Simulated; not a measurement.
# In3W: one candidate structure, part 3 of 4

Aim: relax In3W from this start, A15 type (Pm-3n, No. 223), and see where it ends.

DFT PBE, scalar-relativistic, plane waves, PAW. The steps go on from the part before.

### Step 4. The relaxation (candidate A)

Input file input.yaml:

```yaml
crystal:
  lattice:
    - [5.5516353423, 0.0, 0.0]
    - [0.0, 5.5516353423, 0.0]
    - [0.0, 0.0, 5.5516353423]
  atoms:
    - { symbol: In, position: [0.0, 0.5, 0.25] }
    - { symbol: In, position: [0.0, 0.5, 0.75] }
    - { symbol: In, position: [0.25, 0.0, 0.5] }
    - { symbol: In, position: [0.75, 0.0, 0.5] }
    - { symbol: In, position: [0.5, 0.75, 0.0] }
    - { symbol: In, position: [0.5, 0.25, 0.0] }
    - { symbol: W, position: [0.0, 0.0, 0.0] }
    - { symbol: W, position: [0.5, 0.5, 0.5] }
basis:
  ecutwfc: 420
kpoints:
  mp_grid: { grid: [8, 8, 8] }
hamiltonian:
  xc: pbe
scf:
  occupations: { method: gaussian, width: 0.1 }
output:
  forces: true
  stress: true
  eigenvalues: true
relax:
  adjacent_minimum: "off"
  f_tol: 0.01
  max_steps: 80
  cell: { stress_tol: 0.05 }
```

Command:

```sh
> dft run input.yaml --threads 1 --pin off --max-ram 2560MiB --backend cpu --events-out ev --progress --plain --runs-dir out
```

What it wrote:

```text
Warning: RAYON_NUM_THREADS=1 ignored (pool sized by the plan → 1); use --threads N
Engine: dft, aarch64-unknown-linux-gnu
Pseudopotentials: kind: paw
Pseudopotential: In, paw, valence charge 13, recommended cutoff 420 eV (normal), In.paw
Pseudopotential: W, paw, valence charge 14, recommended cutoff 420 eV (normal), W.paw
Functional definition: PBE
  parameter kappa = 0.804
  parameter beta = 0.06672455060314922
  exchange = pbe_x(kappa = kappa, mu = beta*pi^2/3)
  correlation = pbe_c(beta = beta)
Crystal: 8 atoms, lattice volume = 171.105 Å³
Basis set: ecut = 420 eV, 3407 PW (Γ), exchange–correlation on 80×80×80 points (8 copies of the dense FFT grid, shifted against one another)
Bands: 64, of which v1, the nominal top of the filled ones, is band 53 counted from 1 (52 counted from 0)
Symmetry: 48 space group operations
Space group: Pm-3n (ITA 223), of the structure as read, at distance tolerance 5.6e-5 Å
k-points: 35 of 512
Non-local potential: In, projectors of the file, l = 0: 2, l = 1: 2, l = 2: 2, l = 3: 2
Non-local potential: W, projectors of the file, l = 0: 3, l = 1: 2, l = 2: 2, l = 3: 1
PAW form: soft (Blöchl's): semilocal exchange-correlation on the pseudo side does not see the compensation charge
PAW one-centre angular grid: In, 590 points (default); XC on 64 Gauss nodes
PAW one-centre angular grid: W, 590 points (default); XC on 64 Gauss nodes
Initial density: superposition of atomic densities (neutral atoms: chi_scale 0, normalization atom), corrected by the library's trained network
Initial wavefunctions: pseudopotential atomic-orbital guess
Functional: x = pbe(κ = 0.804, μ = 0.2195149727645171), c = pbe(β = 0.06672455060314922)
SCF iter   1: F=—  HF=-54351.037842 eV  |F-HF|=—  |Δ(HF+E_count)|=         —  Δρ=7.41e-3  dr2=1.02e-1  ethr=1.77e-3  ⟨swp⟩=6.7  Hψ=8315  notcnv=0  defer=6
preconditioner: auto → Kerker (q_TF=auto, 2.519 Å⁻¹)  [metal: Δε(μ)=0.007 eV  Ē_g=13.100 eV  σ=0.100 eV  W_gap=0.04  n_scr=32 (ndim 8)  ℏωp=26.9 eV  f_vac=0.000  D(μ)=12.91/eV (n_scr^D=146)]
SCF iter   2: F=—  HF=-54351.028428 eV  |F-HF|=—  |Δ(HF+E_count)|=   9.41e-3  Δρ=4.34e-3  dr2=3.79e-2  ethr=9.67e-5  ⟨swp⟩=1.0  Hψ=2590  notcnv=0  defer=8
SCF iter   3: F=—  HF=-54351.022816 eV  |F-HF|=—  |Δ(HF+E_count)|=   5.61e-3  Δρ=5.51e-4  dr2=6.11e-4  ethr=3.57e-5  ⟨swp⟩=2.0  Hψ=2500  notcnv=0  defer=8
SCF iter   4: F=—  HF=-54351.022742 eV  |F-HF|=—  |Δ(HF+E_count)|=   7.33e-5  Δρ=1.68e-4  dr2=7.51e-5  ethr=5.77e-7  ⟨swp⟩=2.5  Hψ=3578  notcnv=0  defer=8
SCF iter   5: F=—  HF=-54351.022735 eV  |F-HF|=—  |Δ(HF+E_count)|=   7.10e-6  Δρ=3.44e-5  dr2=3.06e-6  ethr=7.08e-8  ⟨swp⟩=2.4  Hψ=3144  notcnv=0  defer=8
SCF iter   6: F=—  HF=-54351.022735 eV  |F-HF|=—  |Δ(HF+E_count)|=   2.52e-7  Δρ=1.16e-5  dr2=2.11e-7  ethr=2.89e-9  ⟨swp⟩=2.3  Hψ=3108  notcnv=0  defer=8
SCF iter   7: F=-54351.022735 eV  HF=-54351.022735 eV  |F-HF|=5.53e-10  |Δ(HF+E_count)|=   2.04e-9  Δρ=2.14e-6  dr2=7.55e-9  ethr=9.43e-11  ⟨swp⟩=9.1  Hψ=8818  notcnv=0
SCF 1 converged in 7 iterations: F = -54351.022735 eV  dr2 = 7.55e-9
relax step   1: F+E_penalty+E_count = -54351.02273490 eV  Δ(F+E_penalty+E_count) = +0.000e0 eV  max|allowed force component| = 9.454e-17 eV/Å  Δτ_max = 0.0000 Å  P = -0.315 GPa  Ω = 171.105 Å³  (7 SCF iters, dr2 threshold 1.00e-7 eV, accepted)
Crystal: 8 atoms, lattice volume = 169.712 Å³
Basis set: ecut = 420 eV, 3287 PW (Γ), exchange–correlation on 80×80×80 points (8 copies of the dense FFT grid, shifted against one another)
Initial density: handed on by an earlier stage of this run
Initial wavefunctions: those handed on with the density
iter 1 solved again at ethr=3.67e-7 eV; its pass at ethr=3.10e-3 eV (dr2=3.89e-4 eV) is discarded
SCF iter   1: F=—  HF=-54351.022701 eV  |F-HF|=—  |Δ(HF+E_count)|=         —  Δρ=3.01e-4  dr2=3.88e-4  ethr=3.67e-7  ⟨swp⟩=3.0  Hψ=9903  notcnv=0
preconditioner: auto → Kerker (q_TF=auto, 2.522 Å⁻¹)  [metal: Δε(μ)=0.002 eV  Ē_g=13.083 eV  σ=0.100 eV  W_gap=0.01  n_scr=32 (ndim 8)  ℏωp=27.0 eV  f_vac=0.000  D(μ)=13.39/eV (n_scr^D=170)]
SCF iter   2: F=—  HF=-54351.022662 eV  |F-HF|=—  |Δ(HF+E_count)|=   3.87e-5  Δρ=1.82e-4  dr2=1.24e-4  ethr=3.66e-7  ⟨swp⟩=1.0  Hψ=2240  notcnv=0
SCF iter   3: F=—  HF=-54351.022650 eV  |F-HF|=—  |Δ(HF+E_count)|=   1.27e-5  Δρ=3.51e-5  dr2=2.72e-6  ethr=1.17e-7  ⟨swp⟩=2.0  Hψ=2498  notcnv=0
iter 4 did not close the SCF: its close was put off for the readings that it lacked (scf_convergence_deferred on its scf_iter line)
SCF iter   4: F=-54351.022649 eV  HF=-54351.022649 eV  |F-HF|=6.16e-8  |Δ(HF+E_count)|=   6.91e-7  Δρ=1.00e-5  dr2=1.61e-7  ethr=2.56e-9  ⟨swp⟩=3.0  Hψ=4355  notcnv=0
iter 5 did not close the SCF: its close was put off for the readings that it lacked (scf_convergence_deferred on its scf_iter line)
SCF iter   5: F=-54351.022649 eV  HF=-54351.022649 eV  |F-HF|=1.53e-10  |Δ(HF+E_count)|=   2.23e-8  Δρ=1.45e-6  dr2=3.20e-9  ethr=1.52e-10  ⟨swp⟩=2.2  Hψ=2755  notcnv=0
SCF iter   6: F=-54351.022649 eV  HF=-54351.022649 eV  |F-HF|=1.46e-11  |Δ(HF+E_count)|=  6.33e-10  Δρ=3.54e-7  dr2=2.33e-10  ethr=3.02e-12  ⟨swp⟩=1.1  Hψ=6744  notcnv=0
SCF 2 converged in 6 iterations: F = -54351.022649 eV  dr2 = 2.33e-10
relax step   2: F+E_penalty+E_count = -54351.02264913 eV  Δ(F+E_penalty+E_count) = +8.577e-5 eV  max|allowed force component| = 1.806e-16 eV/Å  Δτ_max = 0.0000 Å  P = +0.458 GPa  Ω = 169.712 Å³  energy of the carried Pulay correction = +5.115e-4 eV  (6 SCF iters, dr2 threshold 2.47e-7 eV, rejected (line search))
Crystal: 8 atoms, lattice volume = 170.535 Å³
iter 1 solved again at ethr=1.39e-7 eV; its pass at ethr=3.10e-3 eV (dr2=1.47e-4 eV) is discarded
SCF iter   1: F=—  HF=-54351.023525 eV  |F-HF|=—  |Δ(HF+E_count)|=         —  Δρ=1.80e-4  dr2=1.41e-4  ethr=1.39e-7  ⟨swp⟩=3.0  Hψ=9672  notcnv=0
preconditioner: auto → Kerker (q_TF=auto, 2.520 Å⁻¹)  [metal: Δε(μ)=0.002 eV  Ē_g=13.070 eV  σ=0.100 eV  W_gap=0.01  n_scr=32 (ndim 8)  ℏωp=27.0 eV  f_vac=0.000  D(μ)=13.35/eV (n_scr^D=170)]
SCF iter   2: F=—  HF=-54351.023517 eV  |F-HF|=—  |Δ(HF+E_count)|=   7.87e-6  Δρ=1.09e-4  dr2=4.51e-5  ethr=1.33e-7  ⟨swp⟩=1.0  Hψ=2240  notcnv=0
SCF iter   3: F=—  HF=-54351.023512 eV  |F-HF|=—  |Δ(HF+E_count)|=   4.51e-6  Δρ=2.10e-5  dr2=9.43e-7  ethr=4.26e-8  ⟨swp⟩=2.0  Hψ=2502  notcnv=0
SCF iter   4: F=—  HF=-54351.023510 eV  |F-HF|=—  |Δ(HF+E_count)|=   2.35e-6  Δρ=5.92e-6  dr2=5.56e-8  ethr=8.89e-10  ⟨swp⟩=3.0  Hψ=4388  notcnv=0
SCF iter   5: F=—  HF=-54351.023510 eV  |F-HF|=—  |Δ(HF+E_count)|=   7.40e-9  Δρ=8.58e-7  dr2=1.06e-9  ethr=5.24e-11  ⟨swp⟩=2.3  Hψ=2899  notcnv=0
SCF iter   6: F=—  HF=-54351.023510 eV  |F-HF|=—  |Δ(HF+E_count)|=  1.53e-10  Δρ=2.12e-7  dr2=8.54e-11  ethr=1.00e-12  ⟨swp⟩=5.0  Hψ=7871  notcnv=0
SCF iter   7: F=-54351.023510 eV  HF=-54351.023510 eV  |F-HF|=7.28e-12  |Δ(HF+E_count)|=  7.28e-12  Δρ=4.22e-8  dr2=3.09e-12  ethr=1.00e-12  ⟨swp⟩=4.0  Hψ=6274  notcnv=0
SCF 3 converged in 7 iterations: F = -54351.023510 eV  dr2 = 3.09e-12
relax step   3: F+E_penalty+E_count = -54351.02350987 eV  Δ(F+E_penalty+E_count) = -7.750e-4 eV  max|allowed force component| = 1.457e-16 eV/Å  Δτ_max = 0.0000 Å  P = -0.003 GPa  Ω = 170.535 Å³  energy of the carried Pulay correction = +2.084e-4 eV  (7 SCF iters, accepted)
Initial wavefunctions: pseudopotential atomic-orbital guess (no wavefunctions were taken with the density)
iter 1 solved again at ethr=1.26e-7 eV; its pass at ethr=3.10e-3 eV (dr2=1.34e-4 eV) is discarded
SCF iter   1: F=—  HF=-54351.023310 eV  |F-HF|=—  |Δ(HF+E_count)|=         —  Δρ=6.92e-6  dr2=1.46e-8  ethr=1.26e-7  ⟨swp⟩=3.0  Hψ=14375  notcnv=0
eigensolver tolerance schedule: the retry pair's looser diagonalisation over-reported the residual by 9193.37 of it (diagonalisation noise at 0.60 of the residual, at the tolerance the schedule requests for it); recorded, not acted on — ethr = c·dr2/N_el stays at c = 1.0e-1
preconditioner: auto → Kerker (q_TF=auto, 2.520 Å⁻¹)  [metal: Δε(μ)=0.003 eV  Ē_g=13.066 eV  σ=0.100 eV  W_gap=0.01  n_scr=32 (ndim 8)  ℏωp=27.0 eV  f_vac=0.000  D(μ)=13.37/eV (n_scr^D=170)]
SCF iter   2: F=—  HF=-54351.023311 eV  |F-HF|=—  |Δ(HF+E_count)|=   1.00e-6  Δρ=3.37e-6  dr2=3.34e-9  ethr=1.37e-11  ⟨swp⟩=3.0  Hψ=4815  notcnv=0
SCF iter   3: F=—  HF=-54351.023311 eV  |F-HF|=—  |Δ(HF+E_count)|=   2.34e-9  Δρ=8.03e-7  dr2=3.48e-10  ethr=3.15e-12  ⟨swp⟩=2.1  Hψ=3717  notcnv=0
iter 4 did not close the SCF: its close was put off for the readings that it lacked (scf_convergence_deferred on its scf_iter line)
SCF iter   4: F=-54351.023311 eV  HF=-54351.023311 eV  |F-HF|=2.18e-11  |Δ(HF+E_count)|=  8.73e-11  Δρ=5.70e-8  dr2=3.22e-12  ethr=1.00e-12  ⟨swp⟩=1.0  Hψ=2240  notcnv=0
iter 5 did not close the SCF: its close was put off for the readings that it lacked (scf_convergence_deferred on its scf_iter line)
SCF iter   5: F=-54351.023311 eV  HF=-54351.023311 eV  |F-HF|=7.28e-12  |Δ(HF+E_count)|=  1.46e-11  Δρ=1.43e-8  dr2=2.29e-13  ethr=1.00e-12  ⟨swp⟩=1.0  Hψ=2240  notcnv=0
iter 6 did not close the SCF: its close was put off for the readings that it lacked (scf_convergence_deferred on its scf_iter line)
SCF iter   6: F=-54351.023311 eV  HF=-54351.023311 eV  |F-HF|=0.00e0  |Δ(HF+E_count)|=  7.28e-12  Δρ=3.83e-9  dr2=4.03e-14  ethr=1.00e-12  ⟨swp⟩=1.0  Hψ=2240  notcnv=0
iter 7 did not close the SCF: its close was put off for the readings that it lacked (scf_convergence_deferred on its scf_iter line)
SCF iter   7: F=-54351.023311 eV  HF=-54351.023311 eV  |F-HF|=7.28e-12  |Δ(HF+E_count)|=  7.28e-12  Δρ=9.36e-10  dr2=8.95e-16  ethr=1.00e-12  ⟨swp⟩=1.0  Hψ=2240  notcnv=0
SCF iter   8: F=-54351.023311 eV  HF=-54351.023311 eV  |F-HF|=7.28e-12  |Δ(HF+E_count)|=  7.28e-12  Δρ=1.91e-10  dr2=6.33e-17  ethr=1.00e-12  ⟨swp⟩=1.1  Hψ=4676  notcnv=0
SCF 4 converged in 8 iterations: F = -54351.023311 eV  dr2 = 6.33e-17
relax step   4: F+E_penalty+E_count = -54351.02331096 eV  Δ(F+E_penalty+E_count) = +1.989e-4 eV  max|allowed force component| = 1.446e-16 eV/Å  Δτ_max = 0.0000 Å  P = -0.003 GPa  Ω = 170.535 Å³  stress off target by 2.69e-3 GPa  SCF on the basis re-selected at this cell (its energy is not comparable with the rows above)  (8 SCF iters)
basis re-selected at this cell: Δ(F+E_penalty+E_count) = +1.989e-4 eV, ΔP = +0.000 GPa vs the last step (what re-selecting the basis moved, of the pressure what is left beyond the Pulay correction that the steps carried, after the strain that the cell walked since its last selection, with what the two solves' SCF thresholds leave and, on support functions, any second-order correction that the steps lacked; it is no measure of the basis error at this ecutwfc). This SCF's stress stands 2.69e-3 GPa from its target on what of the cell is left free (relax.cell.stress_tol is 5.00e-2 GPa) and its largest allowed force component is 1.45e-16 eV/Å (relax.f_tol is 1.00e-2 eV/Å): within both
SCF converged after 8 iterations
Free energy (F): -54351.023311 eV
Harris-Foulkes:  -54351.023311 eV  (|F-HF|=7.28e-12)
Internal energy: -54350.956471 eV  (E = F + TS)
E sigma→0 (E₀):  -54350.989891 eV
Entropy (-TS):   -0.066840 eV (-8.355 meV/atom)
Fermi energy:    13.629164 eV
--- Per-component energies (eV) ---
  E_band       = -259.076517
  E_kinetic    = 2354.326295
  E_local      = -7358.900453  (includes V_loc(G=0)·N_el)
  E_nonlocal   = 2207.097451
  E_hartree    = 2839.504514
  E_xc         = -1823.565530
  E_vxc        = -1071.125760  (∫ρ·V_xc dr)
  E_paw        = -42054.114272  (= ΣΔE_a)
  E_vpaw       = -2069.483096  (= ΣTr[D̂ρ^β])
  E_aug_tail   = 0.000019  (compensation charges beyond the density's cutoff)
  E_ewald      = -10515.304495
  E_smearing   = -0.066840  (= −TS)
  E_closure    = -0.000000  (closes the sum)
  Σ components = -54351.023311   (vs F -54351.023311, Δ=0.00e0)
--- Forces (eV/Å), atoms counted from 1 ---
  atom   1  In    -0.00000000    -0.00000000    -0.00000000
  atom   2  In     0.00000000     0.00000000     0.00000000
  atom   3  In     0.00000000    -0.00000000    -0.00000000
  atom   4  In    -0.00000000     0.00000000     0.00000000
  atom   5  In     0.00000000     0.00000000    -0.00000000
  atom   6  In    -0.00000000    -0.00000000     0.00000000
  atom   7  W      0.00000000     0.00000000     0.00000000
  atom   8  W     -0.00000000     0.00000000     0.00000000
  max |Σ_I F_I| component: 5.32e-17 eV/Å
--- Stress (GPa, compression-positive) ---
       -0.002694      -0.000000       0.000000
       -0.000000      -0.002694      -0.000000
        0.000000      -0.000000      -0.002694
  P = ⅓ Tr σ = -0.0027 GPa (-0.027 kbar)
--- Band table (eV; the first three rows and the last of 35) ---
  k-point 0: bands = ["-60.1557", "-60.1557", "-24.3735", "-24.3735", "-24.3735", "-24.3722", "-24.3722", "-24.3722", "-1.3628", "-1.3491", "-1.3491", "-1.0506", "-1.0506", "-1.0506", "-0.8480", "-0.8480", "-0.8480", "-0.7811", "-0.6981", "-0.6723", "-0.6723", "-0.6547", "-0.6547", "-0.6547", "-0.5309", "-0.5309", "-0.5309", "-0.4218", "-0.4218", "-0.3732", "-0.3732", "-0.3732", "-0.3674", "-0.3674", "-0.3674", "-0.1459", "-0.1459", "-0.1459", "3.6133", "7.6569", "7.6569", "9.7601", "9.7601", "9.7601", "10.6958", "11.4414", "11.4414", "11.9469", "11.9469", "11.9469", "13.3001", "13.3001", "13.3001", "14.2418", "14.2418", "14.2418", "15.7427", "15.7427", "16.0684", "16.0684", "16.0684", "16.3533", "16.3533", "17.4048"]
  k-point 1: bands = ["-60.1557", "-60.1557", "-24.3735", "-24.3734", "-24.3734", "-24.3723", "-24.3722", "-24.3722", "-1.3585", "-1.3491", "-1.3081", "-1.0518", "-1.0396", "-1.0396", "-0.8652", "-0.8402", "-0.8402", "-0.7741", "-0.6864", "-0.6697", "-0.6654", "-0.6590", "-0.6590", "-0.6551", "-0.5348", "-0.5298", "-0.5298", "-0.4342", "-0.4303", "-0.3929", "-0.3929", "-0.3712", "-0.3712", "-0.3671", "-0.3599", "-0.1920", "-0.1413", "-0.1413", "3.7005", "7.3344", "7.7298", "9.5978", "9.8073", "9.8073", "11.0314", "11.3544", "11.5194", "11.7489", "11.7489", "11.9964", "13.2477", "13.3719", "13.3719", "14.5226", "14.5226", "14.5480", "14.8178", "15.7277", "15.7847", "15.8988", "15.8988", "16.5791", "16.7988", "18.3463"]
  k-point 2: bands = ["-60.1557", "-60.1557", "-24.3735", "-24.3733", "-24.3733", "-24.3725", "-24.3724", "-24.3724", "-1.3562", "-1.3494", "-1.1812", "-1.0500", "-1.0131", "-1.0131", "-0.9068", "-0.8152", "-0.8152", "-0.7544", "-0.6680", "-0.6680", "-0.6641", "-0.6588", "-0.6569", "-0.6526", "-0.5459", "-0.5277", "-0.5277", "-0.4568", "-0.4533", "-0.4533", "-0.4476", "-0.3732", "-0.3732", "-0.3562", "-0.3490", "-0.3226", "-0.1316", "-0.1316", "3.9623", "6.5784", "7.9492", "9.7486", "9.9479", "9.9479", "10.2738", "11.3311", "11.3311", "11.7160", "12.1384", "12.2958", "13.0982", "13.5044", "13.5879", "13.5879", "14.9686", "15.1453", "15.1453", "15.5153", "15.5153", "15.6802", "15.9526", "16.8489", "17.2989", "18.1781"]
  k-point 34: bands = ["-60.1557", "-60.1557", "-24.3730", "-24.3730", "-24.3730", "-24.3730", "-24.3730", "-24.3730", "-0.7937", "-0.7937", "-0.7937", "-0.7937", "-0.7937", "-0.7937", "-0.7637", "-0.7637", "-0.7637", "-0.7637", "-0.7637", "-0.7637", "-0.7086", "-0.7086", "-0.7086", "-0.7086", "-0.6361", "-0.6361", "-0.5720", "-0.5720", "-0.5720", "-0.5720", "-0.5720", "-0.5720", "-0.4995", "-0.4995", "-0.4995", "-0.4995", "-0.4995", "-0.4995", "7.3866", "7.3866", "7.3866", "7.3866", "7.3866", "7.3866", "9.1312", "9.1312", "12.9170", "12.9170", "12.9170", "12.9170", "13.8397", "13.8397", "13.8397", "13.8397", "13.8397", "13.8397", "17.7568", "17.7568", "17.7568", "17.7568", "17.7568", "17.7568", "19.4682", "19.4682"]
--- Relaxed structure (3 steps of the walk, 2 accepted, 1 SCFs on fresh bases) ---
  F+E_penalty+E_count = -54351.02331096 eV   max|allowed force component| = 1.446e-16 eV/Å   (the final SCF, on the basis selected at the relaxed cell)
  cell:  # Å, volume = 170.5351 Å³
    - [5.545464704831594, -6.419766481290786e-35, 1.2839532962581572e-34]
    - [-6.419766481290786e-35, 5.545464704831594, 8.024708101613482e-36]
    - [1.2839532962581572e-34, 8.024708101613482e-36, 5.545464704831594]
  atoms:
    - { symbol: In, position: [-6.613013517864047e-35, 0.5, 0.25] }
    - { symbol: In, position: [-7.769387466343003e-35, 0.5, 0.7500000000000002] }
    - { symbol: In, position: [0.25, 4.1376505344012747e-35, 0.5] }
    - { symbol: In, position: [0.7500000000000002, 7.02858540559867e-35, 0.5] }
    - { symbol: In, position: [0.5, 0.7500000000000002, 9.576221760841378e-36] }
    - { symbol: In, position: [0.5, 0.25, -1.0660322337540398e-35] }
    - { symbol: W, position: [3.7943520184465837e-35, -3.234233387152088e-35, 3.7943520184465834e-36] }
    - { symbol: W, position: [0.5, 0.5, 0.5] }
```

Run time: 2.1 min. Hardware: 1 thread of Arm Neoverse V1, shared host; peak memory 0.59 GiB.

Relaxation path:

```csv
step,E - E(step 1) (eV/cell),largest force component (eV/Å),pressure (GPa),volume (Å³)
1,0.0000,0.0000,-0.31,171.11
2,0.0001,0.0000,0.46,169.71
3,-0.0008,0.0000,0.00,170.54
4,-0.0006,0.0000,0.00,170.54
```

Step 1 is the start. Step 4 repeats the geometry before it on a plane-wave basis chosen anew for that cell, so its energy need not be comparable with the rows above. Step 2 was tried and not accepted.

|  | before | after | change |
| --- | --- | --- | --- |
| a (Å) | 5.552 | 5.545 | -0.1 % |
| b (Å) | 5.552 | 5.545 | -0.1 % |
| c (Å) | 5.552 | 5.545 | -0.1 % |
| volume (Å³/atom) | 21.39 | 21.32 | -0.3 % |
| shortest distance (Å) | 2.776 | 2.773 | -0.1 % |
| space group (0.01 Å) | Pm-3n | Pm-3n | same |

The run keeps the 48 symmetry operations of the start, so it could not have lowered the symmetry.

### Step 5. Stability test: the unmoved cell on a coarse mesh (candidate A)

Input file input.yaml:

```yaml
crystal:
  lattice:
    - [5.5454647048, 0.0, 0.0]
    - [0.0, 5.5454647048, 0.0]
    - [0.0, 0.0, 5.5454647048]
  atoms:
    - { symbol: In, position: [0.0, 0.5, 0.25] }
    - { symbol: In, position: [0.0, 0.5, 0.75] }
    - { symbol: In, position: [0.25, 0.0, 0.5] }
    - { symbol: In, position: [0.75, 0.0, 0.5] }
    - { symbol: In, position: [0.5, 0.75, 0.0] }
    - { symbol: In, position: [0.5, 0.25, 0.0] }
    - { symbol: W, position: [0.0, 1.0, 0.0] }
    - { symbol: W, position: [0.5, 0.5, 0.5] }
basis:
  ecutwfc: 420
kpoints:
  mp_grid: { grid: [4, 4, 4] }
hamiltonian:
  xc: pbe
scf:
  occupations: { method: gaussian, width: 0.1 }
output:
  forces: true
  stress: true
  eigenvalues: true
```

Command:

```sh
> dft run input.yaml --threads 1 --pin off --max-ram 2560MiB --backend cpu --events-out ev --progress --plain --runs-dir out
```

What it wrote, shortened:

```text
Warning: RAYON_NUM_THREADS=1 ignored (pool sized by the plan → 1); use --threads N
[...]
Pseudopotentials: kind: paw
Pseudopotential: In, paw, valence charge 13, recommended cutoff 420 eV (normal), In.paw
Pseudopotential: W, paw, valence charge 14, recommended cutoff 420 eV (normal), W.paw
Functional definition: PBE
[...]
Crystal: 8 atoms, lattice volume = 170.535 Å³
[...]
  atom   5  In    -0.00000000    -0.00000000     0.00000000
  atom   6  In     0.00000000     0.00000000     0.00000000
  atom   7  W      0.00000000    -0.00000000     0.00000000
  atom   8  W      0.00000000    -0.00000000     0.00000000
[...]
--- Stress (GPa, compression-positive) ---
        0.272770       0.000000       0.000000
        0.000000       0.272770       0.000000
        0.000000      -0.000000       0.272770
  P = ⅓ Tr σ = 0.2728 GPa (2.728 kbar)
--- Band table (eV; the first three rows and the last of 10) ---
[...]
```

It took 8.1 s on 1 thread of Arm Neoverse V1, shared host; peak memory 0.45 GiB.

(Continued in part 4 of 4.)
